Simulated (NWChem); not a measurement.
|  | SMILES | formula | geometry optimised at |
|---|---|---|---|
| A | O=S(=O)=O | SO3 | PBE0/def2-SVP |
| B | ClC(C)Cl | C2H4Cl2 | PBE0/def2-SVP |
| C | [SiH3]Cl | SiH3Cl | PBE0/def2-SVP |
| D | FC(Br)(Br)Br | CBr3F | PBE0/def2-SVP |

Problem. Rank by dipole moment, lowest first, as NWChem gives it at r2SCAN/def2-TZVPD.

Solution. A (0.00 D), D (0.30 D), C (1.25 D), B (2.10 D)
